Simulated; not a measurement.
# YbPb: two normal modes frozen in

A grid of calculations on YbPb (P4/mmm, No. 123; 2 atoms in the cell), to see where the energy is lowest and how it rises around there.

Computed with an electronic-structure code (DFT PBEsol, scalar-relativistic, plane waves, PAW, unless a step's input says otherwise).

1 further run of the same task is left out (set aside as unsound or not needed).

## Step 1: Starting point

The structure is tetragonal, space group P4/mmm (No. 123). Conventional cell: a = 3.537 Å, b = 3.537 Å, c = 4.636 Å, α = 90.00°, β = 90.00°, γ = 90.00°. Yb (site symmetry 4/mmm) has 8 Pb at 3.41 Å and 4 Yb at 3.54 Å as nearest neighbours. Pb (site symmetry 4/mmm) has 8 Yb at 3.41 Å and 4 Pb at 3.54 Å as nearest neighbours.

As a file:

```cif
data_structure
_symmetry_space_group_name_H-M 'P4/mmm'
_symmetry_Int_Tables_number 123
_cell_length_a 3.5374
_cell_length_b 3.5374
_cell_length_c 4.6365
_cell_angle_alpha 90.000
_cell_angle_beta 90.000
_cell_angle_gamma 90.000
_cell_volume 58.02
loop_
_atom_site_label
_atom_site_type_symbol
_atom_site_symmetry_multiplicity
_atom_site_Wyckoff_symbol
_atom_site_fract_x
_atom_site_fract_y
_atom_site_fract_z
_atom_site_occupancy
Yb1 Yb 1 a 0.00000 0.00000 0.00000 1
Pb1 Pb 1 d 0.50000 0.50000 0.50000 1
```

## Step 2: Quick check of gap, pressure and forces

input.yaml reads:

```yaml
crystal:
  lattice:
    - [3.5373697733, 0.0, 0.0]
    - [0.0, 3.5373697733, 0.0]
    - [0.0, 0.0, 4.6364810958]
  atoms:
    - { symbol: Yb, position: [0.0, 0.0, 0.0] }
    - { symbol: Pb, position: [0.5, 0.5, 0.5] }
basis:
  ecutwfc: 420
kpoints:
  mp_grid: { grid: [6, 6, 4] }
hamiltonian:
  xc: pbesol
scf:
  occupations: { method: gaussian, width: 0.1 }
output:
  forces: true
  stress: true
  eigenvalues: true
```

Started as:

```console
$ dft run input.yaml --threads 2 --pin off --max-ram 5120MiB --backend cpu --events-out ev --progress --plain --runs-dir out
```

Log, shortened:

```text
Warning: RAYON_NUM_THREADS=2 ignored (pool sized by the plan → 2); use --threads N
[...]
Pseudopotentials: kind: paw
Pseudopotential: Yb, paw, valence charge 24, recommended cutoff 420 eV (normal), Yb.paw
Pseudopotential: Pb, paw, valence charge 14, recommended cutoff 420 eV (normal), Pb.paw
Functional definition: PBEsol
[...]
Crystal: 2 atoms, lattice volume = 58.016 Å³
Basis set: ecut = 420 eV, 1155 PW (Γ), exchange–correlation on 48×48×64 points (8 copies of the dense FFT grid, shifted against one another)
Bands: 23, of which v1, the nominal top of the filled ones, is band 19 counted from 1 (18 counted from 0)
Symmetry: 16 space group operations
Space group: P4/mmm (ITA 123), of the structure as read, at distance tolerance 3.9e-5 Å
[...]
SCF iter   8: F=-25432.466825 eV  HF=-25432.466825 eV  |F-HF|=2.24e-8  |Δ(HF+E_count)|=   1.13e-7  Δρ=6.89e-6  dr2=4.20e-8  ethr=2.63e-10  ⟨swp⟩=7.8  Hψ=3754  notcnv=0
[...]
SCF converged after 8 iterations
Free energy (F): -25432.466825 eV
[...]
E sigma→0 (E₀):  -25432.462984 eV
Entropy (-TS):   -0.007682 eV (-3.841 meV/atom)
Fermi energy:    12.463716 eV
[...]
--- Forces (eV/Å), atoms counted from 1 ---
  atom   1  Yb    -0.00000000    -0.00000000     0.00000000
  atom   2  Pb     0.00000000     0.00000000     0.00000000
[...]
--- Stress (GPa, compression-positive) ---
       -2.379036       0.000000       0.000000
        0.000000      -2.379036       0.000000
        0.000000       0.000000      -1.444443
  P = ⅓ Tr σ = -2.0675 GPa (-20.675 kbar)
--- Band table (eV; the first three rows and the last of 30) ---
[... band rows left out ...]
[...]
```

It took 1.3 s on 2 threads of Arm Neoverse V2, shared host; peak memory 0.35 GiB.

The probe gives pressure -2.1 GPa, largest force 0.00 eV/Å, gap on this mesh none (metal). The gap decides the next run's mesh: 12×12×10 points.

## Step 3: Relaxing cell and atoms

input.yaml, as its differences from that of step 2:

```diff
@@ -11,3 +11,3 @@
 kpoints:
-  mp_grid: { grid: [6, 6, 4] }
+  mp_grid: { grid: [12, 12, 10] }
 hamiltonian:
@@ -20 +20,6 @@
   eigenvalues: true
+relax:
+  adjacent_minimum: "off"
+  f_tol: 0.005
+  max_steps: 80
+  cell: { stress_tol: 0.05 }
```

Started as:

```console
$ dft run input.yaml --threads 2 --pin off --max-ram 5120MiB --backend cpu --events-out ev --progress --plain --runs-dir out
```

Log:

```text
Warning: RAYON_NUM_THREADS=2 ignored (pool sized by the plan → 2); use --threads N
Engine: dft, aarch64-unknown-linux-gnu
[... 4 set-up lines as earlier in the session ...]
  exchange = pbesol_x
  correlation = pbesol_c
Crystal: 2 atoms, lattice volume = 58.016 Å³
Basis set: ecut = 420 eV, 1155 PW (Γ), exchange–correlation on 48×48×64 points (8 copies of the dense FFT grid, shifted against one another)
Bands: 23, of which v1, the nominal top of the filled ones, is band 19 counted from 1 (18 counted from 0)
[... 2 set-up lines as earlier in the session ...]
k-points: 168 of 1440
Non-local potential: Yb, projectors of the file, l = 0: 3, l = 1: 2, l = 2: 2, l = 3: 3
Non-local potential: Pb, projectors of the file, l = 0: 2, l = 1: 2, l = 2: 2, l = 3: 2
PAW form: soft (Blöchl's): semilocal exchange-correlation on the pseudo side does not see the compensation charge
PAW frozen core: Yb, regenerated for the run's functional, and the local potential with it (the file was generated under x = pbe(κ = 0.804, μ = 0.2195149727645171), c = pbe(β = 0.06672455060314922))
PAW frozen core: Pb, regenerated for the run's functional, and the local potential with it (the file was generated under x = pbe(κ = 0.804, μ = 0.2195149727645171), c = pbe(β = 0.06672455060314922))
PAW one-centre angular grid: Yb, 590 points (default); XC on 64 Gauss nodes
PAW one-centre angular grid: Pb, 590 points (default); XC on 64 Gauss nodes
Initial density: superposition of atomic densities (neutral atoms: chi_scale 0, normalization atom), corrected by the library's trained network
Initial wavefunctions: pseudopotential atomic-orbital guess
Functional: x = pbesol(κ = 0.804, μ = 0.12345679012345678), c = pbesol(β = 0.046)
SCF iter   1: F=—  HF=-25432.493538 eV  |F-HF|=—  |Δ(HF+E_count)|=         —  Δρ=7.80e-3  dr2=3.31e-2  ethr=1.77e-3  ⟨swp⟩=5.6  Hψ=16817  notcnv=0
preconditioner: auto → Kerker (q_TF=auto, 2.543 Å⁻¹)  [metal: Δε(μ)=0.015 eV  Ē_g=11.898 eV  σ=0.100 eV  W_gap=0.08  n_scr=18 (ndim 8)  ℏωp=29.3 eV  f_vac=0.000  D(μ)=1.27/eV (n_scr^D=6)]
SCF iter   2: F=—  HF=-25432.487564 eV  |F-HF|=—  |Δ(HF+E_count)|=   5.97e-3  Δρ=2.93e-3  dr2=6.19e-3  ethr=8.70e-5  ⟨swp⟩=2.1  Hψ=8206  notcnv=0
SCF iter   3: F=—  HF=-25432.486245 eV  |F-HF|=—  |Δ(HF+E_count)|=   1.32e-3  Δρ=1.32e-3  dr2=1.95e-3  ethr=1.63e-5  ⟨swp⟩=1.2  Hψ=4014  notcnv=0
SCF iter   4: F=—  HF=-25432.485973 eV  |F-HF|=—  |Δ(HF+E_count)|=   2.72e-4  Δρ=3.11e-4  dr2=9.00e-5  ethr=5.13e-6  ⟨swp⟩=2.3  Hψ=6109  notcnv=0
SCF iter   5: F=—  HF=-25432.486001 eV  |F-HF|=—  |Δ(HF+E_count)|=   2.83e-5  Δρ=1.80e-4  dr2=3.10e-5  ethr=2.37e-7  ⟨swp⟩=2.0  Hψ=7048  notcnv=0
SCF iter   6: F=—  HF=-25432.485992 eV  |F-HF|=—  |Δ(HF+E_count)|=   9.28e-6  Δρ=4.56e-5  dr2=1.60e-6  ethr=8.17e-8  ⟨swp⟩=2.3  Hψ=6480  notcnv=0
SCF iter   7: F=—  HF=-25432.485991 eV  |F-HF|=—  |Δ(HF+E_count)|=   5.61e-7  Δρ=1.29e-5  dr2=1.11e-7  ethr=4.20e-9  ⟨swp⟩=2.0  Hψ=7064  notcnv=0
SCF iter   8: F=-25432.485991 eV  HF=-25432.485991 eV  |F-HF|=8.04e-10  |Δ(HF+E_count)|=   5.92e-8  Δρ=3.26e-6  dr2=7.10e-9  ethr=2.63e-10  ⟨swp⟩=7.7  Hψ=21126  notcnv=0
SCF 1 converged in 8 iterations: F = -25432.485991 eV  dr2 = 7.10e-9
relax step   1: F+E_penalty+E_count = -25432.48599140 eV  Δ(F+E_penalty+E_count) = +0.000e0 eV  max|allowed force component| = 3.783e-28 eV/Å  Δτ_max = 0.0000 Å  P = -2.324 GPa  Ω = 58.016 Å³  (8 SCF iters, dr2 threshold 1.00e-7 eV, accepted)
Crystal: 2 atoms, lattice volume = 54.724 Å³
Basis set: ecut = 420 eV, 1043 PW (Γ), exchange–correlation on 48×48×64 points (8 copies of the dense FFT grid, shifted against one another)
Initial density: handed on by an earlier stage of this run
Initial wavefunctions: those handed on with the density
iter 1 solved again at ethr=1.22e-4 eV; its pass at ethr=3.10e-3 eV (dr2=4.62e-2 eV) is discarded
SCF iter   1: F=—  HF=-25432.522647 eV  |F-HF|=—  |Δ(HF+E_count)|=         —  Δρ=1.06e-2  dr2=4.59e-2  ethr=1.22e-4  ⟨swp⟩=1.9  Hψ=28949  notcnv=0
preconditioner: auto → Kerker (q_TF=auto, 2.567 Å⁻¹)  [metal: Δε(μ)=0.010 eV  Ē_g=11.948 eV  σ=0.100 eV  W_gap=0.06  n_scr=18 (ndim 8)  ℏωp=30.1 eV  f_vac=0.000  D(μ)=1.78/eV (n_scr^D=14)]
SCF iter   2: F=—  HF=-25432.517589 eV  |F-HF|=—  |Δ(HF+E_count)|=   5.06e-3  Δρ=4.97e-3  dr2=1.02e-2  ethr=1.21e-4  ⟨swp⟩=1.2  Hψ=3947  notcnv=0
SCF iter   3: F=—  HF=-25432.517052 eV  |F-HF|=—  |Δ(HF+E_count)|=   5.38e-4  Δρ=5.75e-4  dr2=1.56e-4  ethr=2.68e-5  ⟨swp⟩=3.0  Hψ=7459  notcnv=0
SCF iter   4: F=—  HF=-25432.516911 eV  |F-HF|=—  |Δ(HF+E_count)|=   1.41e-4  Δρ=4.61e-4  dr2=1.39e-4  ethr=4.11e-7  ⟨swp⟩=3.2  Hψ=8763  notcnv=0
SCF iter   5: F=—  HF=-25432.516906 eV  |F-HF|=—  |Δ(HF+E_count)|=   4.81e-6  Δρ=1.69e-4  dr2=2.25e-5  ethr=3.65e-7  ⟨swp⟩=2.0  Hψ=6331  notcnv=0
SCF iter   6: F=—  HF=-25432.516905 eV  |F-HF|=—  |Δ(HF+E_count)|=   1.54e-6  Δρ=9.33e-5  dr2=3.65e-6  ethr=5.91e-8  ⟨swp⟩=2.5  Hψ=7479  notcnv=0
SCF iter   7: F=—  HF=-25432.516904 eV  |F-HF|=—  |Δ(HF+E_count)|=   9.64e-7  Δρ=3.44e-5  dr2=6.20e-7  ethr=9.60e-9  ⟨swp⟩=2.6  Hψ=7155  notcnv=0
SCF iter   8: F=-25432.516903 eV  HF=-25432.516903 eV  |F-HF|=9.91e-9  |Δ(HF+E_count)|=   2.73e-7  Δρ=4.16e-6  dr2=1.85e-8  ethr=5.26e-10  ⟨swp⟩=8.8  Hψ=24552  notcnv=0
the search or the solves at the SCF's close seem to have found levels that the self-consistency loop had missed (the run counts 1). By its estimate they hold under 1e-12 electrons; where the run keeps them, the occupations were computed again with them
SCF 2 converged in 8 iterations: F = -25432.516903 eV  dr2 = 1.85e-8
relax step   2: F+E_penalty+E_count = -25432.51690345 eV  Δ(F+E_penalty+E_count) = -3.091e-2 eV  max|allowed force component| = 7.652e-29 eV/Å  Δτ_max = 0.0000 Å  P = +0.047 GPa  Ω = 54.724 Å³  energy of the carried Pulay correction = +8.072e-4 eV  (8 SCF iters, dr2 threshold 2.00e-7 eV, accepted)
Crystal: 2 atoms, lattice volume = 54.734 Å³
Basis set: ecut = 420 eV, 1035 PW (Γ), exchange–correlation on 48×48×64 points (8 copies of the dense FFT grid, shifted against one another)
iter 1 solved again at ethr=6.12e-7 eV; its pass at ethr=3.10e-3 eV (dr2=2.33e-4 eV) is discarded
SCF iter   1: F=—  HF=-25432.517330 eV  |F-HF|=—  |Δ(HF+E_count)|=         —  Δρ=4.61e-4  dr2=1.05e-4  ethr=6.12e-7  ⟨swp⟩=3.6  Hψ=26387  notcnv=0
preconditioner: auto → Kerker (q_TF=auto, 2.567 Å⁻¹)  [metal: Δε(μ)=0.011 eV  Ē_g=12.021 eV  σ=0.100 eV  W_gap=0.06  n_scr=18 (ndim 8)  ℏωp=30.1 eV  f_vac=0.000  D(μ)=1.58/eV (n_scr^D=14)]
SCF iter   2: F=—  HF=-25432.517321 eV  |F-HF|=—  |Δ(HF+E_count)|=   8.79e-6  Δρ=2.16e-4  dr2=2.57e-5  ethr=2.76e-7  ⟨swp⟩=1.2  Hψ=4136  notcnv=0
SCF iter   3: F=—  HF=-25432.517319 eV  |F-HF|=—  |Δ(HF+E_count)|=   2.27e-6  Δρ=4.41e-5  dr2=1.82e-6  ethr=6.76e-8  ⟨swp⟩=2.1  Hψ=6342  notcnv=0
SCF iter   4: F=—  HF=-25432.517319 eV  |F-HF|=—  |Δ(HF+E_count)|=   9.37e-8  Δρ=1.44e-5  dr2=2.21e-7  ethr=4.80e-9  ⟨swp⟩=2.1  Hψ=6922  notcnv=0
iter 5 did not close the SCF: its close was put off for the readings that it lacked (scf_convergence_deferred on its scf_iter line)
SCF iter   5: F=-25432.517319 eV  HF=-25432.517319 eV  |F-HF|=7.89e-8  |Δ(HF+E_count)|=   2.80e-8  Δρ=1.12e-5  dr2=5.55e-8  ethr=5.82e-10  ⟨swp⟩=2.4  Hψ=7223  notcnv=0
SCF iter   6: F=-25432.517319 eV  HF=-25432.517319 eV  |F-HF|=1.11e-8  |Δ(HF+E_count)|=   5.01e-9  Δρ=2.53e-6  dr2=2.95e-9  ethr=1.46e-10  ⟨swp⟩=5.8  Hψ=22731  notcnv=0
SCF 3 converged in 6 iterations: F = -25432.517319 eV  dr2 = 2.95e-9
relax step   3: F+E_penalty+E_count = -25432.51731870 eV  Δ(F+E_penalty+E_count) = -4.152e-4 eV  max|allowed force component| = 4.615e-29 eV/Å  Δτ_max = 0.0000 Å  P = +0.051 GPa  Ω = 54.734 Å³  energy of the carried Pulay correction = +8.046e-4 eV  (6 SCF iters, dr2 threshold 1.13e-7 eV, accepted)
Crystal: 2 atoms, lattice volume = 54.811 Å³
iter 1 solved again at ethr=4.67e-7 eV; its pass at ethr=3.10e-3 eV (dr2=1.77e-4 eV) is discarded
SCF iter   1: F=—  HF=-25432.517472 eV  |F-HF|=—  |Δ(HF+E_count)|=         —  Δρ=2.62e-4  dr2=4.14e-5  ethr=4.67e-7  ⟨swp⟩=3.8  Hψ=26961  notcnv=0
preconditioner: auto → Kerker (q_TF=auto, 2.567 Å⁻¹)  [metal: Δε(μ)=0.013 eV  Ē_g=12.021 eV  σ=0.100 eV  W_gap=0.07  n_scr=18 (ndim 8)  ℏωp=30.1 eV  f_vac=0.000  D(μ)=1.55/eV (n_scr^D=6)]
SCF iter   2: F=—  HF=-25432.517468 eV  |F-HF|=—  |Δ(HF+E_count)|=   3.95e-6  Δρ=1.44e-4  dr2=1.47e-5  ethr=1.09e-7  ⟨swp⟩=1.3  Hψ=4144  notcnv=0
SCF iter   3: F=—  HF=-25432.517465 eV  |F-HF|=—  |Δ(HF+E_count)|=   2.32e-6  Δρ=3.38e-5  dr2=1.11e-6  ethr=3.88e-8  ⟨swp⟩=2.3  Hψ=5551  notcnv=0
SCF iter   4: F=—  HF=-25432.517465 eV  |F-HF|=—  |Δ(HF+E_count)|=   4.21e-8  Δρ=9.32e-6  dr2=4.11e-8  ethr=2.93e-9  ⟨swp⟩=2.3  Hψ=7147  notcnv=0
iter 5 did not close the SCF: its close was put off for the readings that it lacked (scf_convergence_deferred on its scf_iter line)
SCF iter   5: F=-25432.517465 eV  HF=-25432.517465 eV  |F-HF|=2.43e-9  |Δ(HF+E_count)|=   1.97e-9  Δρ=2.70e-6  dr2=5.62e-9  ethr=1.08e-10  ⟨swp⟩=2.8  Hψ=7858  notcnv=0
SCF iter   6: F=-25432.517465 eV  HF=-25432.517465 eV  |F-HF|=1.17e-9  |Δ(HF+E_count)|=   1.96e-9  Δρ=6.73e-7  dr2=3.61e-10  ethr=1.48e-11  ⟨swp⟩=6.0  Hψ=23734  notcnv=0
SCF 4 converged in 6 iterations: F = -25432.517465 eV  dr2 = 3.61e-10
relax step   4: F+E_penalty+E_count = -25432.51746536 eV  Δ(F+E_penalty+E_count) = -1.467e-4 eV  max|allowed force component| = 4.990e-29 eV/Å  Δτ_max = 0.0000 Å  P = -0.002 GPa  Ω = 54.811 Å³  energy of the carried Pulay correction = +7.848e-4 eV  (6 SCF iters, dr2 threshold 3.38e-8 eV, accepted)
Basis set: ecut = 420 eV, 1035 PW (Γ), exchange–correlation on 48×48×60 points (8 copies of the dense FFT grid, shifted against one another)
Initial wavefunctions: pseudopotential atomic-orbital guess (no wavefunctions were taken with the density)
iter 1 solved again at ethr=8.53e-8 eV; its pass at ethr=3.10e-3 eV (dr2=3.24e-5 eV) is discarded
SCF iter   1: F=—  HF=-25432.516822 eV  |F-HF|=—  |Δ(HF+E_count)|=         —  Δρ=6.86e-5  dr2=5.25e-7  ethr=8.53e-8  ⟨swp⟩=4.6  Hψ=31961  notcnv=0
preconditioner: auto → Kerker (q_TF=auto, 2.567 Å⁻¹)  [metal: Δε(μ)=0.013 eV  Ē_g=12.021 eV  σ=0.100 eV  W_gap=0.08  n_scr=18 (ndim 8)  ℏωp=30.1 eV  f_vac=0.000  D(μ)=1.55/eV (n_scr^D=6)]
SCF iter   2: F=—  HF=-25432.516816 eV  |F-HF|=—  |Δ(HF+E_count)|=   5.71e-6  Δρ=4.68e-5  dr2=5.97e-7  ethr=1.38e-9  ⟨swp⟩=2.2  Hψ=7124  notcnv=0
SCF iter   3: F=—  HF=-25432.516816 eV  |F-HF|=—  |Δ(HF+E_count)|=   2.07e-7  Δρ=7.93e-6  dr2=4.01e-8  ethr=1.38e-9  ⟨swp⟩=2.2  Hψ=6732  notcnv=0
SCF iter   4: F=—  HF=-25432.516816 eV  |F-HF|=—  |Δ(HF+E_count)|=   2.63e-8  Δρ=2.31e-6  dr2=2.94e-9  ethr=1.05e-10  ⟨swp⟩=2.0  Hψ=7060  notcnv=0
SCF iter   5: F=—  HF=-25432.516816 eV  |F-HF|=—  |Δ(HF+E_count)|=  6.00e-10  Δρ=6.39e-7  dr2=1.40e-10  ethr=7.74e-12  ⟨swp⟩=2.0  Hψ=7066  notcnv=0
SCF iter   6: F=—  HF=-25432.516816 eV  |F-HF|=—  |Δ(HF+E_count)|=  1.09e-11  Δρ=1.57e-7  dr2=8.44e-12  ethr=1.00e-12  ⟨swp⟩=8.4  Hψ=25632  notcnv=0
SCF iter   7: F=-25432.516816 eV  HF=-25432.516816 eV  |F-HF|=0.00e0  |Δ(HF+E_count)|=  3.64e-12  Δρ=4.50e-8  dr2=1.32e-12  ethr=1.00e-12  ⟨swp⟩=6.4  Hψ=20686  notcnv=0
SCF 5 converged in 7 iterations: F = -25432.516816 eV  dr2 = 1.32e-12
relax step   5: F+E_penalty+E_count = -25432.51681631 eV  Δ(F+E_penalty+E_count) = +6.491e-4 eV  max|allowed force component| = 4.516e-29 eV/Å  Δτ_max = 0.0000 Å  P = -0.014 GPa  Ω = 54.811 Å³  stress off target by 3.96e-2 GPa  SCF on the basis re-selected at this cell (its energy is not comparable with the rows above)  (7 SCF iters)
basis re-selected at this cell: Δ(F+E_penalty+E_count) = +6.491e-4 eV, ΔP = -0.012 GPa vs the last step (what re-selecting the basis moved, of the pressure what is left beyond the Pulay correction that the steps carried, after the strain that the cell walked since its last selection, with what the two solves' SCF thresholds leave and, on support functions, any second-order correction that the steps lacked; it is no measure of the basis error at this ecutwfc). The dense FFT grid was sized anew with the basis: this SCF ran on 24×24×30 points, the steps before it on 24×24×32, so part of this shift can come from that change (see relax.cell in the input reference). This SCF's stress stands 3.96e-2 GPa from its target on what of the cell is left free (relax.cell.stress_tol is 5.00e-2 GPa) and its largest allowed force component is 4.52e-29 eV/Å (relax.f_tol is 5.00e-3 eV/Å): within both
SCF converged after 7 iterations
Free energy (F): -25432.516816 eV
Harris-Foulkes:  -25432.516816 eV  (|F-HF|=0.00e0)
Internal energy: -25432.509065 eV  (E = F + TS)
E sigma→0 (E₀):  -25432.512941 eV
Entropy (-TS):   -0.007751 eV (-3.876 meV/atom)
Fermi energy:    13.276154 eV
--- Per-component energies (eV) ---
  E_band       = 59.822510
  E_kinetic    = 649.560071
  E_local      = -6965.542761  (includes V_loc(G=0)·N_el)
  E_nonlocal   = 904.742390
  E_hartree    = 3016.659719
  E_xc         = -382.169310
  E_vxc        = -337.241180  (∫ρ·V_xc dr)
  E_paw        = -17494.792812  (= ΣΔE_a)
  E_vpaw       = -225.015524  (= ΣTr[D̂ρ^β])
  E_aug_tail   = 0.000052  (compensation charges beyond the density's cutoff)
  E_ewald      = -5162.157724
  E_core_change = 1.191311  (= ΣΔE_core)
  E_smearing   = -0.007751  (= −TS)
  E_closure    = 0.000000  (closes the sum)
  Σ components = -25432.516816   (vs F -25432.516816, Δ=0.00e0)
--- Forces (eV/Å), atoms counted from 1 ---
  atom   1  Yb     0.00000000     0.00000000    -0.00000000
  atom   2  Pb    -0.00000000    -0.00000000     0.00000000
  max |Σ_I F_I| component: 8.64e-29 eV/Å
--- Stress (GPa, compression-positive) ---
       -0.001430       0.000000       0.000000
        0.000000      -0.001430       0.000000
        0.000000       0.000000      -0.039598
  P = ⅓ Tr σ = -0.0142 GPa (-0.142 kbar)
--- Band table (eV; the first three rows and the last of 168) ---
  k-point 0: bands = ["-38.3036", "-10.6821", "-10.5587", "-10.5587", "-3.5412", "-3.3724", "-3.2865", "-3.2865", "-3.2794", "2.7259", "12.4237", "12.7264", "12.8076", "12.8414", "12.8414", "12.8696", "12.8696", "12.8741", "13.3611", "14.0356", "16.7293", "16.7293", "17.1705"]
  k-point 1: bands = ["-38.3035", "-10.6867", "-10.5589", "-10.5589", "-3.5410", "-3.3691", "-3.2857", "-3.2857", "-3.2793", "2.7987", "11.4501", "12.8069", "12.8435", "12.8435", "12.8465", "12.8725", "12.8725", "12.8744", "14.0438", "14.1161", "16.4080", "16.4080", "17.4929"]
  k-point 2: bands = ["-38.3034", "-10.6987", "-10.5592", "-10.5592", "-3.5402", "-3.3604", "-3.2838", "-3.2838", "-3.2791", "3.0035", "10.2531", "12.8051", "12.8480", "12.8480", "12.8535", "12.8750", "12.8818", "12.8818", "14.0657", "15.0280", "15.8967", "15.8967", "18.4153"]
  k-point 167: bands = ["-38.2798", "-10.8381", "-10.8381", "-10.6454", "-3.4453", "-3.3553", "-3.3553", "-3.1857", "-3.1398", "6.7255", "10.5603", "10.5603", "10.9090", "12.8401", "12.8401", "12.8930", "12.8930", "12.8932", "12.9148", "12.9154", "16.8473", "17.2867", "17.2867"]
--- Relaxed structure (4 steps of the walk, 4 accepted, 1 SCFs on fresh bases) ---
  F+E_penalty+E_count = -25432.51681631 eV   max|allowed force component| = 4.516e-29 eV/Å   (the final SCF, on the basis selected at the relaxed cell)
  cell:  # Å, volume = 54.8108 Å³
    - [3.514306042555295, -6.1594110196321e-34, 0.0]
    - [-6.1594110196321e-34, 3.514306042555295, 0.0]
    - [0.0, 0.0, 4.43799857378435]
  atoms:
    - { symbol: Yb, position: [-1.701414175480853e-35, 3.0625455158655353e-35, 0.0] }
    - { symbol: Pb, position: [0.49999999999999994, 0.49999999999999994, 0.5] }
```

Wall time 31 s (2 threads of Arm Neoverse V2, shared host); peak memory 0.49 GiB.

The steps of the relaxation:

| step | E - E(step 1) (eV/cell) | largest force component (eV/Å) | pressure (GPa) | volume (Å³) |
| --- | --- | --- | --- | --- |
| 1 | 0.0000 | 0.0000 | -2.32 | 58.02 |
| 2 | -0.0309 | 0.0000 | 0.05 | 54.72 |
| 3 | -0.0313 | 0.0000 | 0.05 | 54.73 |
| 4 | -0.0315 | 0.0000 | 0.00 | 54.81 |
| 5 | -0.0308 | 0.0000 | -0.01 | 54.81 |

Step 1 is the start. Step 5 repeats the geometry before it on a plane-wave basis chosen anew for that cell, so its energy need not be comparable with the rows above.

|  | before | after | change |
| --- | --- | --- | --- |
| a (Å) | 3.537 | 3.514 | -0.7 % |
| b (Å) | 3.537 | 3.514 | -0.7 % |
| c (Å) | 4.636 | 4.438 | -4.3 % |
| volume (Å³/atom) | 29.01 | 27.41 | -5.5 % |
| shortest distance (Å) | 3.410 | 3.332 | -2.3 % |
| space group (0.01 Å) | P4/mmm | P4/mmm | same |

Forces and stress were held to the start's 16 operations: a distortion of lower symmetry was not tested.

(Part 1 of 2 ends here.)
